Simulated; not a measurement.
# Ge2Sb: what a guessed cell relaxes into, part 2 of 2

Where does this trial cell of Ge2Sb go when cell and atoms are let free?

DFT PBE, scalar-relativistic, plane waves, PAW.

## Step 4: Full relaxation

The end of the coarse run is made exact in the group found at a tolerance of 0.06 Å and reduced to its primitive cell.

input.yaml

```yaml
crystal:
  lattice:
    - [3.9673110995, 0.0, 0.0]
    - [-1.9836555497, 3.4357921969, 0.0]
    - [0.0, 0.0, 5.0538279262]
  atoms:
    - { symbol: Ge, position: [0.3333333333, 0.6666666667, 0.856359618] }
    - { symbol: Ge, position: [0.6666666667, 0.3333333333, 0.143640382] }
    - { symbol: Sb, position: [0.0, 0.0, 0.5] }
basis:
  ecutwfc: 420
kpoints:
  mp_grid: { grid: [12, 12, 10] }
hamiltonian:
  xc: pbe
scf:
  occupations: { method: gaussian, width: 0.1 }
output:
  forces: true
  stress: true
  eigenvalues: true
relax:
  adjacent_minimum: "off"
  f_tol: 0.01
  max_steps: 80
  cell: { stress_tol: 0.05 }
```

Started as:

```sh
$ dft run input.yaml --threads 1 --pin off --max-ram 2048MiB --backend cpu --events-out ev --progress --plain --runs-dir out
```

Log:

```text
Warning: RAYON_NUM_THREADS=1 ignored (pool sized by the plan → 1); use --threads N
Engine: dft, x86_64-unknown-linux-gnu
Pseudopotentials: kind: paw
Pseudopotential: Ge, paw, valence charge 14, recommended cutoff 420 eV (normal), Ge.paw
Pseudopotential: Sb, paw, valence charge 15, recommended cutoff 420 eV (normal), Sb.paw
Functional definition: PBE
  parameter kappa = 0.804
  parameter beta = 0.06672455060314922
  exchange = pbe_x(kappa = kappa, mu = beta*pi^2/3)
  correlation = pbe_c(beta = beta)
Crystal: 3 atoms, lattice volume = 68.888 Å³
Basis set: ecut = 420 eV, 1397 PW (Γ), exchange–correlation on 54×54×72 points (8 copies of the dense FFT grid, shifted against one another)
Bands: 26, of which v1, the nominal top of the filled ones, is band 22 counted from 1 (21 counted from 0)
Symmetry: 12 space group operations
Space group: P-3m1 (ITA 164), of the structure as read, at distance tolerance 4.1e-5 Å
k-points: 162 of 1440
Non-local potential: Ge, projectors of the file, l = 0: 2, l = 1: 2, l = 2: 3, l = 3: 1
Non-local potential: Sb, projectors of the file, l = 0: 2, l = 1: 2, l = 2: 2, l = 3: 2
PAW form: soft (Blöchl's): semilocal exchange-correlation on the pseudo side does not see the compensation charge
PAW one-centre angular grid: Ge, 590 points (default); XC on 64 Gauss nodes
PAW one-centre angular grid: Sb, 590 points (default); XC on 64 Gauss nodes
Initial density: superposition of atomic densities (neutral atoms: chi_scale 0, normalization atom), corrected by the library's trained network
Initial wavefunctions: pseudopotential atomic-orbital guess
Functional: x = pbe(κ = 0.804, μ = 0.2195149727645171), c = pbe(β = 0.06672455060314922)
SCF iter   1: F=—  HF=-15073.899962 eV  |F-HF|=—  |Δ(HF+E_count)|=         —  Δρ=1.02e-3  dr2=5.12e-4  ethr=1.77e-3  ⟨swp⟩=5.8  Hψ=17673  notcnv=0
preconditioner: auto → Kerker (q_TF=auto, 2.522 Å⁻¹)  [metal: Δε(μ)=0.008 eV  Ē_g=22.944 eV  σ=0.100 eV  W_gap=0.05  n_scr=22 (ndim 8)  ℏωp=29.3 eV  f_vac=0.000  D(μ)=1.46/eV (n_scr^D=8)]
SCF iter   2: F=—  HF=-15073.898840 eV  |F-HF|=—  |Δ(HF+E_count)|=   1.12e-3  Δρ=6.73e-4  dr2=2.78e-4  ethr=1.19e-6  ⟨swp⟩=2.1  Hψ=8980  notcnv=0
SCF iter   3: F=—  HF=-15073.898884 eV  |F-HF|=—  |Δ(HF+E_count)|=   4.38e-5  Δρ=3.76e-4  dr2=1.19e-4  ethr=6.46e-7  ⟨swp⟩=2.0  Hψ=5773  notcnv=0
SCF iter   4: F=—  HF=-15073.898941 eV  |F-HF|=—  |Δ(HF+E_count)|=   5.69e-5  Δρ=1.61e-4  dr2=1.34e-5  ethr=2.77e-7  ⟨swp⟩=2.0  Hψ=7631  notcnv=0
SCF iter   5: F=—  HF=-15073.898890 eV  |F-HF|=—  |Δ(HF+E_count)|=   5.08e-5  Δρ=1.05e-4  dr2=3.65e-6  ethr=3.12e-8  ⟨swp⟩=2.0  Hψ=7577  notcnv=0
SCF iter   6: F=—  HF=-15073.898889 eV  |F-HF|=—  |Δ(HF+E_count)|=   2.73e-7  Δρ=1.25e-5  dr2=1.60e-7  ethr=8.49e-9  ⟨swp⟩=2.0  Hψ=7631  notcnv=0
SCF iter   7: F=-15073.898890 eV  HF=-15073.898890 eV  |F-HF|=9.89e-9  |Δ(HF+E_count)|=   8.11e-8  Δρ=6.44e-6  dr2=1.89e-8  ethr=2.33e-10  ⟨swp⟩=5.4  Hψ=14343  notcnv=0
SCF 1 converged in 7 iterations: F = -15073.898890 eV  dr2 = 1.89e-8
relax step   1: F+E_penalty+E_count = -15073.89888956 eV  Δ(F+E_penalty+E_count) = +0.000e0 eV  max|allowed force component| = 2.177e-2 eV/Å  Δτ_max = 0.0000 Å  P = +0.091 GPa  Ω = 68.888 Å³  (7 SCF iters, dr2 threshold 1.00e-7 eV, accepted)
Crystal: 3 atoms, lattice volume = 69.053 Å³
Basis set: ecut = 420 eV, 1385 PW (Γ), exchange–correlation on 54×54×72 points (8 copies of the dense FFT grid, shifted against one another)
Initial density: handed on by an earlier stage of this run
Initial wavefunctions: those handed on with the density
iter 1 solved again at ethr=1.30e-6 eV; its pass at ethr=3.10e-3 eV (dr2=5.59e-4 eV) is discarded
SCF iter   1: F=—  HF=-15073.907876 eV  |F-HF|=—  |Δ(HF+E_count)|=         —  Δρ=8.15e-4  dr2=5.16e-4  ethr=1.30e-6  ⟨swp⟩=2.1  Hψ=25800  notcnv=0
preconditioner: auto → Kerker (q_TF=auto, 2.521 Å⁻¹)  [metal: Δε(μ)=0.017 eV  Ē_g=22.949 eV  σ=0.100 eV  W_gap=0.09  n_scr=20 (ndim 8)  ℏωp=29.3 eV  f_vac=0.000  D(μ)=1.33/eV (n_scr^D=8)]
SCF iter   2: F=—  HF=-15073.907871 eV  |F-HF|=—  |Δ(HF+E_count)|=   5.34e-6  Δρ=5.15e-4  dr2=2.05e-4  ethr=1.20e-6  ⟨swp⟩=1.0  Hψ=4212  notcnv=0
SCF iter   3: F=—  HF=-15073.907816 eV  |F-HF|=—  |Δ(HF+E_count)|=   5.46e-5  Δρ=5.18e-5  dr2=1.41e-6  ethr=4.76e-7  ⟨swp⟩=2.0  Hψ=4767  notcnv=0
SCF iter   4: F=—  HF=-15073.907817 eV  |F-HF|=—  |Δ(HF+E_count)|=   4.20e-7  Δρ=2.58e-5  dr2=5.59e-7  ethr=6.98e-10  ⟨swp⟩=7.0  Hψ=20148  notcnv=0
SCF iter   5: F=-15073.907817 eV  HF=-15073.907817 eV  |F-HF|=1.26e-8  |Δ(HF+E_count)|=   1.54e-7  Δρ=8.04e-6  dr2=9.46e-8  ethr=6.98e-10  ⟨swp⟩=4.8  Hψ=15289  notcnv=0
SCF 2 converged in 5 iterations: F = -15073.907817 eV  dr2 = 9.46e-8
relax step   2: F+E_penalty+E_count = -15073.90781673 eV  Δ(F+E_penalty+E_count) = -8.927e-3 eV  max|allowed force component| = 2.762e-2 eV/Å  Δτ_max = 0.0006 Å  P = +0.026 GPa  Ω = 69.053 Å³  energy of the carried Pulay correction = -3.403e-5 eV  (5 SCF iters, dr2 threshold 3.00e-7 eV, accepted)
Crystal: 3 atoms, lattice volume = 69.100 Å³
Basis set: ecut = 420 eV, 1373 PW (Γ), exchange–correlation on 54×54×72 points (8 copies of the dense FFT grid, shifted against one another)
iter 1 solved again at ethr=8.53e-7 eV; its pass at ethr=3.10e-3 eV (dr2=3.67e-4 eV) is discarded
SCF iter   1: F=—  HF=-15073.908859 eV  |F-HF|=—  |Δ(HF+E_count)|=         —  Δρ=6.11e-4  dr2=3.76e-4  ethr=8.53e-7  ⟨swp⟩=2.1  Hψ=24757  notcnv=0
preconditioner: auto → Kerker (q_TF=auto, 2.521 Å⁻¹)  [metal: Δε(μ)=0.015 eV  Ē_g=22.951 eV  σ=0.100 eV  W_gap=0.08  n_scr=20 (ndim 8)  ℏωp=29.3 eV  f_vac=0.000  D(μ)=1.33/eV (n_scr^D=8)]
SCF iter   2: F=—  HF=-15073.908831 eV  |F-HF|=—  |Δ(HF+E_count)|=   2.85e-5  Δρ=3.71e-4  dr2=1.48e-4  ethr=8.53e-7  ⟨swp⟩=1.0  Hψ=4214  notcnv=0
SCF iter   3: F=—  HF=-15073.908755 eV  |F-HF|=—  |Δ(HF+E_count)|=   7.57e-5  Δρ=4.45e-5  dr2=8.42e-7  ethr=3.43e-7  ⟨swp⟩=2.0  Hψ=4819  notcnv=0
SCF iter   4: F=—  HF=-15073.908755 eV  |F-HF|=—  |Δ(HF+E_count)|=   4.11e-7  Δρ=1.95e-5  dr2=3.10e-7  ethr=4.59e-10  ⟨swp⟩=6.9  Hψ=19829  notcnv=0
SCF iter   5: F=-15073.908755 eV  HF=-15073.908755 eV  |F-HF|=2.87e-8  |Δ(HF+E_count)|=   4.89e-8  Δρ=6.41e-6  dr2=6.67e-8  ethr=4.59e-10  ⟨swp⟩=4.2  Hψ=14348  notcnv=0
SCF 3 converged in 5 iterations: F = -15073.908755 eV  dr2 = 6.67e-8
relax step   3: F+E_penalty+E_count = -15073.90875531 eV  Δ(F+E_penalty+E_count) = -9.386e-4 eV  max|allowed force component| = 1.478e-3 eV/Å  Δτ_max = 0.0068 Å  P = +0.037 GPa  Ω = 69.100 Å³  energy of the carried Pulay correction = -4.363e-5 eV  (5 SCF iters, dr2 threshold 1.98e-7 eV, accepted)
Crystal: 3 atoms, lattice volume = 69.165 Å³
iter 1 solved again at ethr=5.98e-9 eV; its pass at ethr=3.10e-3 eV (dr2=2.57e-6 eV) is discarded
SCF iter   1: F=—  HF=-15073.908836 eV  |F-HF|=—  |Δ(HF+E_count)|=         —  Δρ=5.64e-5  dr2=1.67e-6  ethr=5.98e-9  ⟨swp⟩=3.0  Hψ=25138  notcnv=0
preconditioner: auto → Kerker (q_TF=auto, 2.521 Å⁻¹)  [metal: Δε(μ)=0.028 eV  Ē_g=22.948 eV  σ=0.100 eV  W_gap=0.15  n_scr=20 (ndim 8)  ℏωp=29.3 eV  f_vac=0.000  D(μ)=1.32/eV (n_scr^D=8)]
SCF iter   2: F=—  HF=-15073.908777 eV  |F-HF|=—  |Δ(HF+E_count)|=   5.92e-5  Δρ=3.70e-5  dr2=7.66e-7  ethr=3.89e-9  ⟨swp⟩=1.0  Hψ=4212  notcnv=0
SCF iter   3: F=-15073.908777 eV  HF=-15073.908777 eV  |F-HF|=1.58e-8  |Δ(HF+E_count)|=   2.01e-7  Δρ=5.35e-6  dr2=2.22e-8  ethr=5.63e-11  ⟨swp⟩=4.1  Hψ=17066  notcnv=0
SCF 4 converged in 3 iterations: F = -15073.908777 eV  dr2 = 2.22e-8
relax step   4: F+E_penalty+E_count = -15073.90877741 eV  Δ(F+E_penalty+E_count) = -2.210e-5 eV  max|allowed force component| = 5.589e-4 eV/Å  Δτ_max = 0.0001 Å  P = -0.025 GPa  Ω = 69.165 Å³  energy of the carried Pulay correction = -5.700e-5 eV  (3 SCF iters, dr2 threshold 2.42e-8 eV, accepted)
Initial wavefunctions: pseudopotential atomic-orbital guess (no wavefunctions were taken with the density)
iter 1 solved again at ethr=1.98e-7 eV; its pass at ethr=3.10e-3 eV (dr2=8.50e-5 eV) is discarded
SCF iter   1: F=—  HF=-15073.904398 eV  |F-HF|=—  |Δ(HF+E_count)|=         —  Δρ=8.47e-4  dr2=1.09e-5  ethr=1.98e-7  ⟨swp⟩=2.8  Hψ=27267  notcnv=0
preconditioner: auto → Kerker (q_TF=auto, 2.521 Å⁻¹)  [metal: Δε(μ)=0.028 eV  Ē_g=22.949 eV  σ=0.100 eV  W_gap=0.15  n_scr=20 (ndim 8)  ℏωp=29.3 eV  f_vac=0.000  D(μ)=1.32/eV (n_scr^D=8)]
SCF iter   2: F=—  HF=-15073.907675 eV  |F-HF|=—  |Δ(HF+E_count)|=   3.28e-3  Δρ=4.30e-4  dr2=2.67e-6  ethr=2.53e-8  ⟨swp⟩=2.0  Hψ=5247  notcnv=0
SCF iter   3: F=—  HF=-15073.908819 eV  |F-HF|=—  |Δ(HF+E_count)|=   1.14e-3  Δρ=1.47e-5  dr2=2.46e-8  ethr=6.21e-9  ⟨swp⟩=2.0  Hψ=5173  notcnv=0
SCF iter   4: F=—  HF=-15073.908821 eV  |F-HF|=—  |Δ(HF+E_count)|=   1.22e-6  Δρ=2.58e-6  dr2=6.71e-9  ethr=5.71e-11  ⟨swp⟩=2.0  Hψ=6814  notcnv=0
SCF iter   5: F=—  HF=-15073.908821 eV  |F-HF|=—  |Δ(HF+E_count)|=  2.44e-10  Δρ=1.59e-6  dr2=2.99e-9  ethr=1.56e-11  ⟨swp⟩=2.0  Hψ=5842  notcnv=0
SCF iter   6: F=—  HF=-15073.908821 eV  |F-HF|=—  |Δ(HF+E_count)|=  8.86e-10  Δρ=5.45e-7  dr2=3.29e-10  ethr=6.95e-12  ⟨swp⟩=2.0  Hψ=5252  notcnv=0
SCF iter   7: F=-15073.908821 eV  HF=-15073.908821 eV  |F-HF|=7.28e-12  |Δ(HF+E_count)|=  1.73e-10  Δρ=1.00e-7  dr2=8.12e-12  ethr=1.00e-12  ⟨swp⟩=4.7  Hψ=19159  notcnv=0
SCF 5 converged in 7 iterations: F = -15073.908821 eV  dr2 = 8.12e-12
relax step   5: F+E_penalty+E_count = -15073.90882065 eV  Δ(F+E_penalty+E_count) = -4.324e-5 eV  max|allowed force component| = 5.702e-4 eV/Å  Δτ_max = 0.0000 Å  P = -0.025 GPa  Ω = 69.165 Å³  stress off target by 2.61e-2 GPa  SCF on the basis re-selected at this cell (its energy is not comparable with the rows above)  (7 SCF iters)
basis re-selected at this cell: Δ(F+E_penalty+E_count) = -4.324e-5 eV, ΔP = +0.000 GPa vs the last step (what re-selecting the basis moved, of the pressure what is left beyond the Pulay correction that the steps carried, after the strain that the cell walked since its last selection, with what the two solves' SCF thresholds leave and, on support functions, any second-order correction that the steps lacked; it is no measure of the basis error at this ecutwfc). This SCF's stress stands 2.61e-2 GPa from its target on what of the cell is left free (relax.cell.stress_tol is 5.00e-2 GPa) and its largest allowed force component is 5.70e-4 eV/Å (relax.f_tol is 1.00e-2 eV/Å): within both
SCF converged after 7 iterations
Free energy (F): -15073.908821 eV
Harris-Foulkes:  -15073.908821 eV  (|F-HF|=7.28e-12)
Internal energy: -15073.902225 eV  (E = F + TS)
E sigma→0 (E₀):  -15073.905523 eV
Entropy (-TS):   -0.006596 eV (-2.199 meV/atom)
Fermi energy:    10.056055 eV
--- Per-component energies (eV) ---
  E_band       = -414.057041
  E_kinetic    = 427.263638
  E_local      = -6047.804969  (includes V_loc(G=0)·N_el)
  E_nonlocal   = 1194.564748
  E_hartree    = 2674.135325
  E_xc         = -289.131009
  E_vxc        = -224.754209  (∫ρ·V_xc dr)
  E_paw        = -8610.393517  (= ΣΔE_a)
  E_vpaw       = -1111.597511  (= ΣTr[D̂ρ^β])
  E_aug_tail   = 0.000567  (compensation charges beyond the density's cutoff)
  E_ewald      = -4422.537007
  E_smearing   = -0.006596  (= −TS)
  E_closure    = 0.000000  (closes the sum)
  Σ components = -15073.908821   (vs F -15073.908821, Δ=0.00e0)
--- Forces (eV/Å), atoms counted from 1 ---
  atom   1  Ge     0.00000000     0.00000000    -0.00057020
  atom   2  Ge    -0.00000000    -0.00000000     0.00057020
  atom   3  Sb     0.00000000    -0.00000000     0.00000000
  max |Σ_I F_I| component: 1.08e-19 eV/Å
--- Stress (GPa, compression-positive) ---
       -0.026072       0.000000      -0.000000
        0.000000      -0.026072       0.000000
        0.000000      -0.000000      -0.022731
  P = ⅓ Tr σ = -0.0250 GPa (-0.250 kbar)
--- Band table (eV; the first three rows and the last of 162) ---
  k-point 0: bands = ["-18.9081", "-18.9081", "-18.9035", "-18.8964", "-18.8964", "-14.5244", "-14.5244", "-14.4725", "-14.4725", "-14.4716", "-14.4163", "-14.4040", "-14.4040", "-14.3786", "-14.3786", "-2.4988", "2.9256", "3.4884", "9.8520", "9.8520", "10.0282", "10.0282", "10.9866", "11.8078", "15.3640", "15.4196"]
  k-point 1: bands = ["-18.9081", "-18.9081", "-18.9034", "-18.8964", "-18.8964", "-14.5247", "-14.5247", "-14.4726", "-14.4726", "-14.4716", "-14.4162", "-14.4040", "-14.4040", "-14.3782", "-14.3782", "-2.4397", "2.1434", "4.3335", "9.7776", "9.7776", "10.1807", "10.1807", "10.9667", "11.8337", "15.0800", "15.0800"]
  k-point 2: bands = ["-18.9081", "-18.9081", "-18.9033", "-18.8964", "-18.8964", "-14.5256", "-14.5256", "-14.4727", "-14.4727", "-14.4715", "-14.4161", "-14.4038", "-14.4038", "-14.3774", "-14.3774", "-2.2627", "1.2164", "5.4394", "9.7088", "9.7088", "10.4783", "10.4783", "10.8591", "11.9273", "14.3521", "14.3521"]
  k-point 161: bands = ["-18.9092", "-18.9092", "-18.8966", "-18.8924", "-18.8924", "-14.5217", "-14.4662", "-14.4662", "-14.4542", "-14.4461", "-14.4461", "-14.4232", "-14.4188", "-14.4188", "-14.3838", "1.2203", "1.9655", "1.9655", "5.3106", "5.5134", "5.5134", "13.7979", "14.2983", "14.2983", "15.1444", "15.1444"]
--- Relaxed structure (4 steps of the walk, 4 accepted, 1 SCFs on fresh bases) ---
  F+E_penalty+E_count = -15073.90882065 eV   max|allowed force component| = 5.702e-4 eV/Å   (the final SCF, on the basis selected at the relaxed cell)
  cell:  # Å, volume = 69.1654 Å³
    - [4.030210549313659, -2.932522618541096e-11, 1.8638982927696602e-33]
    - [-2.0151052746314333, 3.490264718320329, 1.1126829976837896e-33]
    - [2.374359108073594e-33, 3.0075215368932193e-33, 4.91702700692813]
  atoms:
    - { symbol: Ge, position: [0.3333333333333333, 0.6666666666666666, 0.8549227426509116] }
    - { symbol: Ge, position: [0.6666666666666667, 0.33333333333333337, 0.1450772573490885] }
    - { symbol: Sb, position: [-1.8802242781995107e-35, -3.892701518816033e-36, 0.5] }
```

Wall time 45 s (1 thread of Intel Xeon 6975P-C (Granite Rapids), shared host); peak memory 0.58 GiB.

The steps of the relaxation:

```
step  energy from step 1 (eV/cell)  largest force component (eV/Å)  pressure (GPa)  volume (Å³)
   1                        0.0000                          0.0218            0.09        68.89
   2                       -0.0089                          0.0276            0.03        69.05
   3                       -0.0099                          0.0015            0.04        69.10
   4                       -0.0099                          0.0006           -0.03        69.17
   5                       -0.0099                          0.0006           -0.02        69.17
```

Step 1 is the start. Step 5 repeats the geometry before it on a plane-wave basis chosen anew for that cell, so its energy need not be comparable with the rows above.

|  | before | after | change |
| --- | --- | --- | --- |
| a (Å) | 3.967 | 4.030 | +1.6 % |
| b (Å) | 3.967 | 4.030 | +1.6 % |
| c (Å) | 5.054 | 4.917 | -2.7 % |
| volume (Å³/atom) | 22.96 | 23.06 | +0.4 % |
| shortest distance (Å) | 2.712 | 2.729 | +0.6 % |
| space group (0.01 Å) | P-3m1 | P-3m1 | same |

Forces and stress were held to the start's 12 operations: a distortion of lower symmetry was not tested.

## Step 5: Summary of results

The summary covers parts 1 to 2.

| quantity | value |
| --- | --- |
| symmetry at the end (tolerance 0.05 Å) | space group P-3m1 (No. 164) |
| conventional cell | a = 4.030 Å, b = 4.030 Å, c = 4.917 Å, α = 90.00°, β = 90.00°, γ = 120.00° |
| volume | 23.06 Å³/atom |
| energy over the elements | +0.18 eV/atom |
| gap on the mesh | none (metal) |

**Reading.** The space group P-3m1 (No. 164) is kept, at nearly the size of the first guess. The formation energy is positive, so the separate elements lie lower. No finished test with a distortion of lower symmetry is shown, so the end may be a saddle point. Spin-orbit coupling is left out for Sb.
